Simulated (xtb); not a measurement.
# CH11GeNSi2 (SMILES C[N]([SiH3])[GeH2][SiH3]) at GFN2-xTB

Aim: the vertical ionisation energy of CH11GeNSi2 at GFN2-xTB, from 2 runs. 

The results are computed with xtb 6.7.1.

21 further runs of the same task are left out: 21 set aside as unsound or not needed.

**1. Starting point**

The species is CH11GeNSi2 (16 atoms), meant as a singlet with charge 0. SMILES: `C[N]([SiH3])[GeH2][SiH3]`. Geometry: a GFN2-xTB relaxation, a rough one for these elements and not checked as a minimum. This is one conformer, not always the lowest.

Bond lengths: C1–N2 1.448 Å, N2–Si3 1.725 Å, N2–Ge4 1.851 Å, Ge4–Si5 2.345 Å, C1–H6 1.095 Å, C1–H7 1.096 Å, C1–H8 1.090 Å, Si3–H9 1.473 Å, Si3–H10 1.467 Å, Si3–H11 1.461 Å, Ge4–H12 1.512 Å, Ge4–H13 1.531 Å, Si5–H14 1.465 Å, Si5–H15 1.464 Å, Si5–H16 1.467 Å. Some angles: C1–N2–Si3 117.8°, C1–N2–Ge4 114.9°, Si3–N2–Ge4 123.5°, N2–Ge4–Si5 109.2°, N2–C1–H6 110.1°, N2–C1–H7 112.3°, N2–C1–H8 110.4°, N2–Si3–H9 113.8°, N2–Si3–H10 105.6°, N2–Si3–H11 105.8°.

**2. Energy and gradient at GFN2-xTB**

.CHRG reads:

```
0
```

.UHF reads:

```
0
```

input.xyz reads:

```xyz
16
CH11GeNSi2
C      0.44034000     1.40334000    -0.60310000
N      0.64346000    -0.01254000    -0.37930000
Si     2.07561000    -0.73112000    -1.01953000
Ge    -0.30473000    -0.71938000     1.04498000
Si    -2.56142000    -0.11386000     0.84538000
H     -0.62355000     1.64919000    -0.51965000
H      0.98357000     2.02083000     0.12209000
H      0.77934000     1.68196000    -1.60129000
H      3.30079000    -0.36974000    -0.28618000
H      2.18025000    -0.23966000    -2.39742000
H      1.85690000    -2.17432000    -0.95855000
H      0.04336000    -2.19037000     1.00124000
H      0.39102000    -0.24459000     2.32343000
H     -3.00449000    -0.17853000    -0.54908000
H     -3.39260000    -1.02536000     1.63386000
H     -2.80787000     1.24416000     1.34312000
```

Command:

```sh
$ xtb --gfn 2 --grad -P 1 -- input.xyz > input.out
```

What it wrote:

```text
* xtb version 6.7.1
   ID    Z sym.   atoms
    1    6 C      1
    2    7 N      2
    3   14 Si     3, 5
    4   32 Ge     4
    5    1 H      6-16

           -------------------------------------------------
          |                Calculation Setup                |
           -------------------------------------------------

          program call               : xtb --gfn 2 --grad -P 1 -- input.xyz
          coordinate file            : input.xyz
          omp threads                :                     1

           -------------------------------------------------
          |                 G F N 2 - x T B                 |
           -------------------------------------------------

      * Hamiltonian:
        H0-scaling (s, p, d)           1.850000    2.230000    2.230000
        zeta-weighting                 0.500000
      * Dispersion:
        s8                             2.700000
        a1                             0.520000
        a2                             5.000000
        s9                             5.000000
      * Repulsion:
        kExp                           1.500000    1.000000
        rExp                           1.000000
      * Coulomb:
        alpha                          2.000000
        third order                    shell-resolved
        anisotropic                    true
        a3                             3.000000
        a5                             4.000000
        cn-shift                       1.200000
        cn-exp                         4.000000
        max-rad                        5.000000

          ...................................................
          :                      SETUP                      :
          :.................................................:
          :  # basis functions                  49          :
          :  # atomic orbitals                  46          :
          :  # shells                           24          :
          :  # electrons                        32          :
          :  max. iterations                   250          :
          :  Hamiltonian                  GFN2-xTB          :
          :  restarted?                      false          :
          :  GBSA solvation                  false          :
          :  PC potential                    false          :
          :  electronic temp.          300.0000000     K    :
          :  accuracy                    1.0000000          :
          :  -> integral cutoff          0.2500000E+02      :
          :  -> integral neglect         0.1000000E-07      :
          :  -> SCF convergence          0.1000000E-05 Eh   :
          :  -> wf. convergence          0.1000000E-03 e    :
          :  Broyden damping             0.4000000          :
          :  net charge                          0          :
          :  unpaired electrons                  0          :
          ...................................................

 iter      E             dE          RMSdq      gap      omega  full diag
   1    -15.8697653 -0.158698E+02  0.837E+00    4.09       0.0  T
   2    -15.8965893 -0.268240E-01  0.875E+00    3.70       1.0  T
   3    -16.2321987 -0.335609E+00  0.318E+00    4.01       1.0  T
   4    -16.2324401 -0.241369E-03  0.123E+00    3.79       1.0  T
   5    -16.2344792 -0.203918E-02  0.835E-01    3.91       1.0  T
   6    -16.2339862  0.493075E-03  0.657E-01    3.82       1.0  T
   7    -16.2353742 -0.138807E-02  0.133E-01    3.85       1.0  T
   8    -16.2354158 -0.416072E-04  0.464E-02    3.84       1.0  T
   9    -16.2354189 -0.301761E-05  0.242E-02    3.84       1.0  T
  10    -16.2354195 -0.679396E-06  0.685E-03    3.84       3.6  T
  11    -16.2354196 -0.368139E-07  0.349E-03    3.84       7.2  T
  12    -16.2354196 -0.298430E-07  0.117E-03    3.84      21.4  T
  13    -16.2354196 -0.149430E-08  0.399E-04    3.84      62.7  T
  14    -16.2354196 -0.932943E-11  0.164E-04    3.84     152.1  T

   *** convergence criteria satisfied after 14 iterations ***

         #    Occupation            Energy/Eh            Energy/eV
      -------------------------------------------------------------
         1        2.0000           -0.7279826             -19.8094
       ...           ...                  ...                  ...
        10        2.0000           -0.4411829             -12.0052
        11        2.0000           -0.4286257             -11.6635
        12        2.0000           -0.4215192             -11.4701
        13        2.0000           -0.4175348             -11.3617
        14        2.0000           -0.4153013             -11.3009
        15        2.0000           -0.3887200             -10.5776
        16        2.0000           -0.3526069              -9.5949 (HOMO)
        17                         -0.2115339              -5.7561 (LUMO)
        18                         -0.2052924              -5.5863
        19                         -0.1916517              -5.2151
        20                         -0.1692498              -4.6055
        21                         -0.1569877              -4.2719
       ...                                ...                  ...
        46                          1.5598976              42.4470
      -------------------------------------------------------------
                  HL-Gap            0.1410730 Eh            3.8388 eV
             Fermi-level           -0.2820704 Eh           -7.6755 eV

 SCC (total)                   0 d,  0 h,  0 min,  0.019 sec
 SCC setup                      ...        0 min,  0.000 sec (  0.834%)
 Dispersion                     ...        0 min,  0.000 sec (  0.685%)
 classical contributions        ...        0 min,  0.000 sec (  0.209%)
 integral evaluation            ...        0 min,  0.003 sec ( 14.676%)
 iterations                     ...        0 min,  0.010 sec ( 52.792%)
 molecular gradient             ...        0 min,  0.006 sec ( 29.730%)
 printout                       ...        0 min,  0.000 sec (  0.920%)

         :::::::::::::::::::::::::::::::::::::::::::::::::::::
         ::                     SUMMARY                     ::
         :::::::::::::::::::::::::::::::::::::::::::::::::::::
         :: total energy             -16.083622069444 Eh    ::
         :: gradient norm              0.000399060976 Eh/a0 ::
         :: HOMO-LUMO gap              3.838791223307 eV    ::
         ::.................................................::
         :: SCC energy               -16.235384807292 Eh    ::
         :: -> isotropic ES            0.034545361731 Eh    ::
         :: -> anisotropic ES          0.004176714169 Eh    ::
         :: -> anisotropic XC          0.007163875378 Eh    ::
         :: -> dispersion             -0.012813841881 Eh    ::
         :: repulsion energy           0.151762737849 Eh    ::
         :: add. restraining           0.000000000000 Eh    ::
         :: total charge               0.000000000000 e     ::
         :::::::::::::::::::::::::::::::::::::::::::::::::::::

           -------------------------------------------------
          |                Property Printout                |
           -------------------------------------------------

    * Orbital Energies and Occupations

         #    Occupation            Energy/Eh            Energy/eV
      -------------------------------------------------------------
         1        2.0000           -0.7279826             -19.8094
       ...           ...                  ...                  ...
         4        2.0000           -0.6056520             -16.4806
         5        2.0000           -0.5395246             -14.6812
         6        2.0000           -0.4945225             -13.4566
         7        2.0000           -0.4935214             -13.4294
         8        2.0000           -0.4627751             -12.5928
         9        2.0000           -0.4432929             -12.0626
        10        2.0000           -0.4411829             -12.0052
        11        2.0000           -0.4286257             -11.6635
        12        2.0000           -0.4215192             -11.4701
        13        2.0000           -0.4175348             -11.3617
        14        2.0000           -0.4153013             -11.3009
        15        2.0000           -0.3887200             -10.5776
        16        2.0000           -0.3526069              -9.5949 (HOMO)
        17                         -0.2115339              -5.7561 (LUMO)
        18                         -0.2052924              -5.5863
        19                         -0.1916517              -5.2151
        20                         -0.1692498              -4.6055
        21                         -0.1569877              -4.2719
        22                         -0.1520885              -4.1385
        23                         -0.1331700              -3.6237
        24                         -0.1290357              -3.5112
        25                         -0.0571955              -1.5564
        26                         -0.0457250              -1.2442
        27                         -0.0371584              -1.0111
       ...                                ...                  ...
        46                          1.5598976              42.4470
      -------------------------------------------------------------
                  HL-Gap            0.1410730 Eh            3.8388 eV
             Fermi-level           -0.2820704 Eh           -7.6755 eV

     #   Z          covCN         q      C6AA      α(0)
     1   6 C        3.807    -0.002    20.603     6.462
     2   7 N        2.558    -0.366    29.459     8.061
     3  14 Si       3.752     0.491    97.190    18.868
     4  32 Ge       3.814     0.118   169.278    23.350
     5  14 Si       3.687     0.431    98.957    19.056
     6   1 H        0.924     0.017     2.775     2.605
     7   1 H        0.924     0.009     2.911     2.668
     8   1 H        0.924     0.021     2.724     2.581
     9   1 H        0.916    -0.102     5.619     3.708
    10   1 H        0.917    -0.114     6.065     3.852
    11   1 H        0.919    -0.107     5.831     3.777
    12   1 H        0.935    -0.057     4.276     3.233
    13   1 H        0.930    -0.069     4.600     3.354
    14   1 H        0.918    -0.084     5.042     3.512
    15   1 H        0.918    -0.097     5.443     3.649
    16   1 H        0.917    -0.089     5.199     3.566

 Mol. C6AA /au·bohr⁶  :       4319.762113
 Mol. C8AA /au·bohr⁸  :     177327.308305
 Mol. α(0) /au        :        112.301158

Wiberg/Mayer (AO) data.
largest (>0.10) Wiberg bond orders for each atom

 ---------------------------------------------------------------------------
     #   Z sym  total        # sym  WBO       # sym  WBO       # sym  WBO
 ---------------------------------------------------------------------------
     1   6 C    3.990 --     2 N    1.043     8 H    0.987     7 H    0.981
                             6 H    0.975
     2   7 N    3.303 --     3 Si   1.061     1 C    1.043     4 Ge   0.976
     3  14 Si   3.727 --     2 N    1.061    10 H    0.885     9 H    0.885
                            11 H    0.884
     4  32 Ge   3.582 --     2 N    0.976    12 H    0.858    13 H    0.842
                             5 Si   0.729
     5  14 Si   3.579 --    15 H    0.889    16 H    0.883    14 H    0.882
                             4 Ge   0.729
     6   1 H    1.000 --     1 C    0.975
     7   1 H    1.000 --     1 C    0.981
     8   1 H    1.000 --     1 C    0.987
     9   1 H    0.989 --     3 Si   0.885
    10   1 H    0.986 --     3 Si   0.885
    11   1 H    0.988 --     3 Si   0.884
    12   1 H    0.997 --     4 Ge   0.858
    13   1 H    0.995 --     4 Ge   0.842
    14   1 H    0.993 --     5 Si   0.882
    15   1 H    0.990 --     5 Si   0.889
    16   1 H    0.992 --     5 Si   0.883
 ---------------------------------------------------------------------------

Topologies differ in total number of bonds
Writing topology from bond orders to xtbtopo.mol

molecular dipole:
                 x           y           z       tot (Debye)
 q only:       -0.613       0.065       0.076
   full:       -0.398       0.309       0.119       1.315
molecular quadrupole (traceless):
                xx          xy          yy          xz          yz          zz
 q only:        3.080      -0.027      -1.269      -2.099       0.199      -1.811
  q+dip:       -0.745       2.016       0.772       0.900       0.106      -0.027
   full:       -0.369       1.558       1.024      -0.874      -0.175      -0.655

           -------------------------------------------------
          | TOTAL ENERGY              -16.083622069444 Eh   |
          | GRADIENT NORM               0.000399060976 Eh/α |
          | HOMO-LUMO GAP               3.838791223307 eV   |
           -------------------------------------------------

------------------------------------------------------------------------
------------------------------------------------------------------------
 total:
 * wall-time:     0 d,  0 h,  0 min,  0.044 sec
 *  cpu-time:     0 d,  0 h,  0 min,  0.036 sec
 * ratio c/w:     0.816 speedup
 SCF:
 * wall-time:     0 d,  0 h,  0 min,  0.019 sec
 *  cpu-time:     0 d,  0 h,  0 min,  0.018 sec
 * ratio c/w:     0.990 speedup
```

Standard error:

```text
normal termination of xtb
```

It took 0.1 s on 1 thread of AMD EPYC 7R13 (Zen 3), shared host.

(Part 1 of 2 ends here.)
